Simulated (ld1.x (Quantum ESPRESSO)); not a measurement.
# Pseudopotential generation for rubidium: TM, PBE

Task: generate the file, and judge it by its errors in other configurations, its logarithmic derivatives, its ghosts and its cutoff.

The numbers are computed with ld1.x (Quantum ESPRESSO) 7.5 (PBE, scalar-relativistic, spin-unpolarised reference atom).

## 1. The atom and the settings

Typed settings, in words:

```
element                 : rubidium (Rb, Z = 37)
type                    : norm-conserving Troullier–Martins (Kleinman–Bylander form)
frozen core             : [Kr]
valence charge          : 1
reference configuration : 4d0 5s0 5p1
partial waves           : 5p (bound): rc 3.30 bohr; 4d (bound, empty): rc 4.20 bohr; 5s (bound, empty): rc 3.50 bohr
local potential         : the s channel
core correction         : Bessel-smoothed model core inside 2.95 bohr
```

The outer shells as boxes (Hund's rule for the drawing; the calculation is spin-unpolarised):

```
[Kr] core
4d [  ][  ][  ][  ][  ]
5s [  ]
5p [↑ ][  ][  ]
```

The nodes and maxima of the atom's own shells, from an earlier all-electron run, set the scale for the radii.

All-electron outer shells of the reference configuration (PBE, scalar-relativistic, ld1.x):

| shell | level (eV) | outermost node (bohr) | outermost maximum (bohr) |
| --- | --- | --- | --- |
| 4s | -33.33 | 0.62 | 1.25 |
| 4p | -17.37 | 0.64 | 1.42 |
| 5s | -2.91 | 1.78 | 4.11 |
| 5p | -1.35 | 2.18 | 6.29 |
| 4d | -0.62 | 0.70 | 5.98 |

## 2. Generating the potential

File Rb.in:

```
 &input
   title='Rb', zed=37., rel=1, dft='PBE', iswitch=3,
   config='[Kr] 4d0 5s0 5p1',
   nld=3, rlderiv=4.55, eminld=-2.0, emaxld=5.0, deld=0.02
 /
 &inputp
   pseudotype=2, tm=.true., lloc=0,
   nlcc=.true., new_core_ps=.true., rcore=2.95,
   file_pseudopw='Rb.UPF', file_wfcaegen='ae.wfc', file_wfcncgen='nc.wfc', file_beta='beta', file_chi='chi'
 /
3
5P  2  1   1.00   0.00  3.30  3.30  0.0
4D  3  2   0.00   0.00  4.20  4.20  0.0
5S  1  0   0.00   0.00  3.50  3.50  0.0
 &test
   configts(1)='4d0 5s0 5p1'
 /
```

Command:

```sh
$ ld1.x < Rb.in > Rb.out
```

The output, Rb.out (without the banner and most projector matrices):

```text
     Program LD1 v.7.5
     --------------------------- All-electron run ----------------------------

     Rb
     scalar relativistic calculation

     atomic number is 37.00
     dft =PBE   lsd =0 sic =0 latt =0  beta=0.20 tr2=1.0E-14
     Exchange-correlation= PBE
                           (   1   4   3   4   0   0   0)
     mesh =1219 r(mesh) = 100.89517 a.u. xmin = -7.00 dx = 0.01250
     1 Ry =  13.60569312 eV, c = 137.03599908

     n l     nl                  e(Ry)          e(Ha)          e(eV)
     1 0     1S 1( 2.00)     -1105.0722      -552.5361    -15035.2726
     2 0     2S 1( 2.00)      -147.7096       -73.8548     -2009.6921
     2 1     2P 1( 6.00)      -130.9524       -65.4762     -1781.6981
     3 0     3S 1( 2.00)       -22.0097       -11.0048      -299.4567
     3 1     3P 1( 6.00)       -16.6350        -8.3175      -226.3310
     4 0     4S 1( 2.00)        -2.4500        -1.2250       -33.3343
     4 1     4P 1( 6.00)        -1.2770        -0.6385       -17.3750
     3 2     3D 1(10.00)        -7.7481        -3.8741      -105.4183
     4 2     4D 1( 0.00)        -0.0454        -0.0227        -0.6170
     5 0     5S 1( 0.00)        -0.2140        -0.1070        -2.9117
     5 1     5P 1( 1.00)        -0.0989        -0.0494        -1.3452

     final scf error:  9.3E-15 reached in  33 iterations

     Etot =   -5962.285541 Ry,   -2981.142770 Ha,  -81121.027378 eV

     Ekin =    6106.361180 Ry,    3053.180590 Ha,   83081.276317 eV
     Encl =  -14365.220734 Ry,   -7182.610367 Ha, -195448.784954 eV
     Eh   =    2497.838898 Ry,    1248.919449 Ha,   33984.829513 eV
     Exc  =    -201.264884 Ry,    -100.632442 Ha,   -2738.348253 eV

     normalization and overlap integrals

     s(1S/1S) =  1.000000  <r> =   0.0403  <r2> =    0.0022  r(max) =   0.0264
     s(2S/2S) =  1.000000  <r> =   0.1778  <r2> =    0.0373  r(max) =   0.1498
     s(2P/2P) =  1.000000  <r> =   0.1551  <r2> =    0.0294  r(max) =   0.1196
     s(3S/3S) =  1.000000  <r> =   0.5105  <r2> =    0.2994  r(max) =   0.4500
     s(3P/3P) =  1.000000  <r> =   0.5187  <r2> =    0.3145  r(max) =   0.4444
     s(4S/4S) =  1.000000  <r> =   1.4543  <r2> =    2.4120  r(max) =   1.2543
     s(4P/4P) =  1.000000  <r> =   1.7191  <r2> =    3.4281  r(max) =   1.4213
     s(3D/3D) =  1.000000  <r> =   0.5253  <r2> =    0.3382  r(max) =   0.3922
     s(4D/4D) =  1.000000  <r> =   6.8317  <r2> =   59.3144  r(max) =   5.9840
     s(5S/5S) =  1.000000  <r> =   5.1320  <r2> =   30.3194  r(max) =   4.1127
     s(5P/5P) =  1.000000  <r> =   7.2180  <r2> =   59.3089  r(max) =   6.2908

     ------------------------ End of All-electron run ------------------------

     --------------------- Generating NC pseudopotential ---------------------

      Generating local pot.: lloc=0, matching radius rcloc =   3.5000

      Computing core charge for nlcc:

       r > 2.97 : true rho core
      Core charge pseudized with two Bessel functions
      Integrated core pseudo-charge :   5.89

      Wfc   5P  rcut= 3.284  Using Troullier-Martins method

      Wfc   4D  rcut= 4.217  Using Troullier-Martins method

     ------------------- End of pseudopotential generation -------------------

     [... the all-electron block is printed once more ...]


     Computing logarithmic derivative in   4.57383
     Computing logarithmic derivative in   4.57383
     Computing the partial wave expansion
       no projector for channel:   0
     R is outside the sphere for l=    1 j= 0.00
     R is outside the sphere for l=    2 j= 0.00

     ---------------------- Testing the pseudopotential ----------------------

     Rb
     scalar relativistic calculation

     atomic number is 37.00   valence charge is  1.00
     dft =PBE   lsd =0 sic =0 latt =0  beta=0.20 tr2=1.0E-14
     mesh =1219 r(mesh) = 100.89517 xmin = -7.00 dx = 0.01250

     n l     nl             e AE (Ry)        e PS (Ry)    De AE-PS (Ry)
     3 2     4D   1( 0.00)       -0.04535       -0.04535        0.00000
     1 0     5S   1( 0.00)       -0.21400       -0.21400        0.00000
     2 1     5P   1( 1.00)       -0.09887       -0.09887       -0.00000

     eps = 2.7E-15  iter =  3

     Etot =   -5962.285541 Ry,   -2981.142770 Ha,  -81121.027378 eV
     Etotps =    -4.684596 Ry,      -2.342298 Ha,     -63.737179 eV

     Ekin =       0.149538 Ry,       0.074769 Ha,       2.034564 eV
     Encl =      -0.275911 Ry,      -0.137955 Ha,      -3.753955 eV
     Ehrt =       0.125049 Ry,       0.062524 Ha,       1.701372 eV
     Ecxc =      -4.643058 Ry,      -2.321529 Ha,     -63.172029 eV
     (Ecc =      -4.490784 Ry,      -2.245392 Ha,     -61.100232 eV)
     Epseu=      -0.040213 Ry,      -0.020107 Ha,      -0.547132 eV

     ---------------------- End of pseudopotential test ----------------------
```

It took 1.3 s on 1 thread of Neoverse-V1, shared host. This counts the later configuration tests of the new file too.

Partial waves on a coarse radial grid (AE all-electron, PS pseudo):

| r (bohr) | 5s AE | 5s PS | 5p AE | 5p PS |
| --- | --- | --- | --- | --- |
| 0.210 | 0.0018 | 0.0108 | 0.0166 | 0.0109 |
| 0.420 | 0.1164 | 0.0222 | 0.0731 | 0.0392 |
| 0.630 | -0.0204 | 0.0347 | 0.0003 | 0.0733 |
| 0.840 | -0.1557 | 0.0492 | -0.0811 | 0.1001 |
| 1.050 | -0.2097 | 0.0662 | -0.1294 | 0.1117 |
| 1.260 | -0.1918 | 0.0865 | -0.1431 | 0.1087 |
| 1.470 | -0.1285 | 0.1110 | -0.1304 | 0.0976 |
| 1.680 | -0.0432 | 0.1401 | -0.1007 | 0.0856 |
| 1.890 | 0.0478 | 0.1742 | -0.0612 | 0.0775 |
| 2.100 | 0.1349 | 0.2130 | -0.0173 | 0.0757 |
| 2.310 | 0.2130 | 0.2555 | 0.0276 | 0.0816 |
| 2.520 | 0.2801 | 0.2997 | 0.0714 | 0.0965 |
| 2.730 | 0.3358 | 0.3429 | 0.1130 | 0.1209 |
| 2.940 | 0.3805 | 0.3823 | 0.1517 | 0.1528 |
| 3.150 | 0.4152 | 0.4154 | 0.1872 | 0.1872 |
| 3.360 | 0.4409 | 0.4409 | 0.2194 | 0.2194 |
| 3.570 | 0.4586 | 0.4586 | 0.2481 | 0.2481 |
| 3.780 | 0.4695 | 0.4695 | 0.2737 | 0.2737 |
| 3.990 | 0.4744 | 0.4744 | 0.2961 | 0.2961 |
| 4.200 | 0.4749 | 0.4749 | 0.3158 | 0.3158 |
| 4.410 | 0.4724 | 0.4724 | 0.3336 | 0.3336 |
| 4.620 | 0.4680 | 0.4680 | 0.3499 | 0.3499 |
| 4.830 | 0.4614 | 0.4614 | 0.3642 | 0.3642 |
| 5.040 | 0.4527 | 0.4527 | 0.3763 | 0.3763 |
| 5.250 | 0.4421 | 0.4421 | 0.3862 | 0.3862 |
| 5.460 | 0.4300 | 0.4300 | 0.3941 | 0.3941 |

## 3. Configuration tests

File Rb.test.in:

```
 &input
   title='Rb', zed=37., rel=1, dft='PBE', iswitch=2,
   config='[Kr] 4d0 5s0 5p1'
 /
 &test
   file_pseudo='Rb.UPF', nconf=5,
   configts(1)='4d0 5s0 5p1',
   configts(2)='4d0 5s1 5p0',
   configts(3)='4d0 5s0.5 5p0',
   configts(4)='4d1 5s0 5p0',
   configts(5)='4d0.5 5s0.5 5p0'
 /
```

Command:

```sh
$ ld1.x < Rb.test.in > Rb.test.out
```

Rb.test.out, the pseudopotential blocks:

```text
     ---------------------- Testing the pseudopotential ----------------------

     Rb
     scalar relativistic calculation

     atomic number is 37.00   valence charge is  1.00
     dft =PBE   lsd =0 sic =0 latt =0  beta=0.20 tr2=1.0E-14
     mesh =1219 r(mesh) = 100.89517 xmin = -7.00 dx = 0.01250

     n l     nl             e AE (Ry)        e PS (Ry)    De AE-PS (Ry)
     3 2     4D   1( 0.00)       -0.04535       -0.04535        0.00000
     1 0     5S   1( 0.00)       -0.21400       -0.21400        0.00000
     2 1     5P   1( 1.00)       -0.09887       -0.09887       -0.00000

     eps = 1.8E-16  iter =  3

     Etot =   -5962.285541 Ry,   -2981.142770 Ha,  -81121.027377 eV
     Etotps =    -4.684596 Ry,      -2.342298 Ha,     -63.737179 eV

     Ekin =       0.149538 Ry,       0.074769 Ha,       2.034565 eV
     Encl =      -0.275911 Ry,      -0.137955 Ha,      -3.753955 eV
     Ehrt =       0.125049 Ry,       0.062524 Ha,       1.701372 eV
     Ecxc =      -4.643058 Ry,      -2.321529 Ha,     -63.172029 eV
     (Ecc =      -4.490784 Ry,      -2.245392 Ha,     -61.100232 eV)
     Epseu=      -0.040213 Ry,      -0.020107 Ha,      -0.547132 eV

     ---------------------- End of pseudopotential test ----------------------

     ---------------------- Testing the pseudopotential ----------------------

     Rb
     [...]
     n l     nl             e AE (Ry)        e PS (Ry)    De AE-PS (Ry)
     3 2     4D   1( 0.00)        0.00026        0.00008        0.00018
     1 0     5S   1( 1.00)       -0.16400       -0.16361       -0.00040
     2 1     5P   1( 0.00)       -0.05503       -0.05528        0.00025

     eps = 1.6E-15  iter = 10

     Etot =   -5962.397269 Ry,   -2981.198635 Ha,  -81122.547526 eV
     Etotps =    -4.795986 Ry,      -2.397993 Ha,     -65.252710 eV
     dEtot_ae =      -0.111729 Ry
     dEtot_ps =      -0.111389 Ry,   Delta E=      -0.000339 Ry

     [...]
     ---------------------- End of pseudopotential test ----------------------

     ---------------------- Testing the pseudopotential ----------------------

     Rb
     [...]
     n l     nl             e AE (Ry)        e PS (Ry)    De AE-PS (Ry)
     3 2     4D   1( 0.00)       -0.12104       -0.12058       -0.00046
     1 0     5S   1( 0.50)       -0.30291       -0.30244       -0.00047
     2 1     5P   1( 0.00)       -0.16522       -0.16512       -0.00010

     eps = 2.7E-17  iter =  7

     Etot =   -5962.281266 Ry,   -2981.140633 Ha,  -81120.969215 eV
     Etotps =    -4.680226 Ry,      -2.340113 Ha,     -63.677717 eV
     dEtot_ae =       0.004275 Ry
     dEtot_ps =       0.004370 Ry,   Delta E=      -0.000096 Ry

     [...]
     ---------------------- End of pseudopotential test ----------------------

     ---------------------- Testing the pseudopotential ----------------------

     Rb
     [...]
     n l     nl             e AE (Ry)        e PS (Ry)    De AE-PS (Ry)
     3 2     4D   1( 1.00)       -0.04597       -0.04609        0.00012
     1 0     5S   1( 0.00)       -0.21044       -0.21057        0.00013
     2 1     5P   1( 0.00)       -0.09738       -0.09772        0.00034

     eps = 6.3E-15  iter = 15

     Etot =   -5962.232612 Ry,   -2981.116306 Ha,  -81120.307241 eV
     Etotps =    -4.631482 Ry,      -2.315741 Ha,     -63.014527 eV
     dEtot_ae =       0.052929 Ry
     dEtot_ps =       0.053114 Ry,   Delta E=      -0.000185 Ry

     [...]
     ---------------------- End of pseudopotential test ----------------------

     ---------------------- Testing the pseudopotential ----------------------

     Rb
     [...]
     n l     nl             e AE (Ry)        e PS (Ry)    De AE-PS (Ry)
     3 2     4D   1( 0.50)       -0.02851       -0.02858        0.00007
     1 0     5S   1( 0.50)       -0.19432       -0.19420       -0.00012
     2 1     5P   1( 0.00)       -0.08104       -0.08135        0.00031

     eps = 2.7E-15  iter = 10

     Etot =   -5962.315180 Ry,   -2981.157590 Ha,  -81121.430648 eV
     Etotps =    -4.714021 Ry,      -2.357010 Ha,     -64.137519 eV
     dEtot_ae =      -0.029640 Ry
     dEtot_ps =      -0.029424 Ry,   Delta E=      -0.000215 Ry

     [...]
     ---------------------- End of pseudopotential test ----------------------
```

The tests as a table, with energies relative to 4d0 5s0 5p1.

| valence configuration | charge | ΔE all-electron (eV) | error AE − PS (meV) |
| --- | --- | --- | --- |
| 4d0 5s1 5p0 | 0 | -1.520 | -4.6 |
| 4d0 5s0.5 5p0 | +0.5 | 0.058 | -1.3 |
| 4d1 5s0 5p0 | 0 | 0.720 | -2.5 |
| 4d0.5 5s0.5 5p0 | 0 | -0.403 | -2.9 |

## 4. Does it scatter like the atom?

Taken from the files of the generation run. The phase is arctan(r·u′/u) with u = r·R, unwrapped, with energies in Ry. A pole is an energy at which the radial function vanishes at the test radius. The pseudo phase is shifted by a multiple of π to meet the all-electron one at the reference energy. Levels narrower than the energy grid can be missing from the poles. The last column is the largest difference on the grid between −1 and +1 Ry.

| channel | radius (bohr) | reference (Ry) | poles AE | poles PS | window around the reference with phases within 0.05 rad (Ry) | largest difference near zero (rad) |
| --- | --- | --- | --- | --- | --- | --- |
| s | 4.57 | -0.21 | 0.39, 3.13 | 0.36, 2.16, 4.48 | below 0.8 | 0.062 |
| p | 4.57 | -0.10 | -1.26, 0.90, 3.77 | 0.79, 3.42 | -1.2 to 1.0 | 0.039 |
| d | 4.57 | -0.05 | 0.24, 2.00 | 0.25, 2.56 | below 0.5 | 0.432 |

Phases (rad) along the scan:

| E (Ry) | d AE | d PS | p AE | p PS |
| --- | --- | --- | --- | --- |
| -2.00 | 1.417 | 1.417 | 1.406 | -1.730 |
| -1.52 | 1.394 | 1.394 | 1.370 | -1.757 |
| -1.04 | 1.356 | 1.356 | -1.788 | -1.802 |
| -0.56 | 1.271 | 1.272 | -1.897 | -1.903 |
| -0.08 | 0.518 | 0.518 | -2.403 | -2.403 |
| 0.40 | -1.722 | -1.696 | -4.428 | -4.457 |
| 0.88 | -2.580 | -2.148 | -4.707 | -4.746 |
| 1.36 | -4.481 | -4.205 | -4.833 | -4.940 |
| 1.84 | -4.678 | -4.579 | -5.065 | -6.345 |
| 2.32 | -4.773 | -4.681 | -7.075 | -7.641 |
| 2.80 | -4.895 | -4.740 | -7.686 | -7.780 |
| 3.28 | -5.610 | -4.795 | -7.796 | -7.841 |
| 3.76 | -7.590 | -4.876 | -7.853 | -7.883 |
| 4.24 | -7.763 | -5.114 | -7.899 | -7.926 |
| 4.72 | -7.827 | -7.051 | -7.957 | -7.985 |

## 5. Cutoff and ghost test in a Bessel basis

A separate test, outside the generator: the pseudo-atom's Hamiltonian at the reference potential is diagonalised in spherical Bessel functions j_l(qr) that vanish at 20 bohr, with q² up to the cutoff.

All-electron valence levels (Ry): 5p -0.0989, 4d -0.0454, 5s -0.2140. The lowest levels of each channel (Ry) by cutoff; the last column sums, over occupied levels, occupation times the distance from the level at 400 Ry. A positive value at high cutoff is not a bound level.

| cutoff (Ry) | p #1 | p #2 | d #1 | s #1 | f #1 | Σ f·Δε (mRy) |
| --- | --- | --- | --- | --- | --- | --- |
| 8 | -0.8847 | -0.0775 | -0.0433 | -0.2139 | 0.0525 | 21.2 |
| 10 | -1.6002 | -0.0919 | -0.0446 | -0.2139 | 0.0525 | 6.8 |
| 12 | -2.0043 | -0.0958 | -0.0448 | -0.2140 | 0.0525 | 2.9 |
| 15 | -2.2649 | -0.0974 | -0.0448 | -0.2140 | 0.0525 | 1.3 |
| 18 | -2.3573 | -0.0980 | -0.0448 | -0.2140 | 0.0525 | 0.7 |
| 21 | -2.4242 | -0.0984 | -0.0448 | -0.2140 | 0.0525 | 0.3 |
| 25 | -2.4749 | -0.0986 | -0.0448 | -0.2140 | 0.0525 | 0.1 |
| 400 | -2.4861 | -0.0987 | -0.0448 | -0.2140 | 0.0525 | 0.0 |

The sum stays within 10 mRy from 10 Ry and within 1 mRy from 18 Ry. The sum leaves out empty levels, which can need more. Ghost test: ghost state, bound below the all-electron valence or empty levels of the same l: p at -33.8 eV.

## 6. What came out

| quantity | value |
| --- | --- |
| cutoffs for 10 and 1 mRy, occupied levels | 10 Ry and 18 Ry |
| bound ghosts | p at -33.83 eV |
| largest test error (AE − PS) | -4.6 meV, for 4d0 5s1 5p0 |
| largest phase difference near zero energy, channels read | 0.432 rad |

**Reading.** It has a bound ghost (p), a state that the atom doesn't have, and that rules the file out. The worst unpolarised test, 4d0 5s1 5p0, is off by 4.6 meV on 1.5 eV; by total energies transferability rates as very good. Atomic tests can pass in spite of a ghost, since they solve only for the levels asked. It counts as soft on the atom at that tolerance, with 10 Ry needed at the looser tolerance. 
